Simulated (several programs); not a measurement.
## Many methods on one cell: CSnHH (chair-type functionalised monolayer)

CSnHH as a chair-type functionalised monolayer, relaxed with r2SCAN in the unnamed code, was computed with several methods. In-plane lattice: a = 3.576 Å, b = 3.576 Å, γ = 120.0°; thickness between the outer nuclei 3.48 Å. C is surrounded by 1 H at 1.10 Å and 3 Sn at 2.17 Å; Sn is surrounded by 1 H at 1.72 Å and 3 C at 2.17 Å; H is surrounded by 1 C at 1.10 Å; H is surrounded by 1 Sn at 1.72 Å. (Calculated; spin-unpolarised; the phase may be known or hypothetical.)

```
C Sn H
1.0
     3.57573    0.00000    0.00000
    -1.78786    3.09667    0.00000
     0.00000    0.00000   30.63173
C Sn H
1 1 2
Direct
  0.33333 0.66667 0.33718
  0.66667 0.33333 0.31551
  0.33333 0.66667 0.37294
  0.66667 0.33333 0.25932
```
Two periodic directions, a and b.

Gaps and times are for a single point on this cell. Times are rough, from shared hosts (Arm Neoverse V2), and each method has its own mesh and cell size. PM6 (MOPAC), PM7 (MOPAC), GFN1-xTB (tblite), GFN2-xTB (tblite) treat a cluster of cells at its zone centre, which samples few k points: where these miss a band edge, the gap comes out too large for that reason alone. Gaps from k meshes are read at a limited set of points (mesh, symmetry points, PBE's band edges), so each method's own least gap may be somewhat smaller. xTB and the PM methods were fitted mostly to molecules, and can miss a solid's gap by electronvolts. Minimal bases can be far off for gaps. Times of the plane-wave rungs are withheld (a dash), since they come from other jobs, hosts and meshes; the meshes of hybrids and Hartree-Fock don't converge their gaps to the digits shown. GLLB-SC's gap includes the derivative discontinuity. d marks a direct gap, i an indirect one (no mark: not told apart), a dash a value that wasn't computed or didn't pass its checks.

```csv
method,kind,gap (eV),atoms computed,processor time
PM6 (MOPAC),semi-empirical,9.03,cluster,–
PM7 (MOPAC),semi-empirical,9.46,cluster,–
GFN1-xTB (tblite),tight binding,2.31,cluster,–
GFN2-xTB (tblite),tight binding,1.68,cluster,–
"light PBE (260 eV, its own mesh)",light plane-wave,2.22 d,4,3.1 s
PBE/single zeta (GPAW),small basis,3.08 d,4,–
PBE,semilocal,2.27 d,4,–
LDA,semilocal,2.24 d,4,–
r2SCAN,semilocal,2.60 d,4,–
GLLB-SC (GPAW),model potential,3.70,4,–
PBE+SOC,semilocal,2.23 d,4,–
HSE06,hybrid,3.15 d,4,–
PBE0,hybrid,3.84 d,4,–
Hartree-Fock,exact exchange,7.06 d,4,–
LC-ωPBE,hybrid,7.42 d,4,–
HSE06+SOC,hybrid,3.10 d,4,–
```

Against HSE06 (3.15 eV) the nearest gap at the points sampled is that of HSE06+SOC (-0.05 eV) and the farthest that of PM7 (MOPAC) (+6.31 eV). HSE06 is only a yardstick of convenience, and nearness to it can be luck.

Only the rows marked +SOC include spin-orbit coupling.
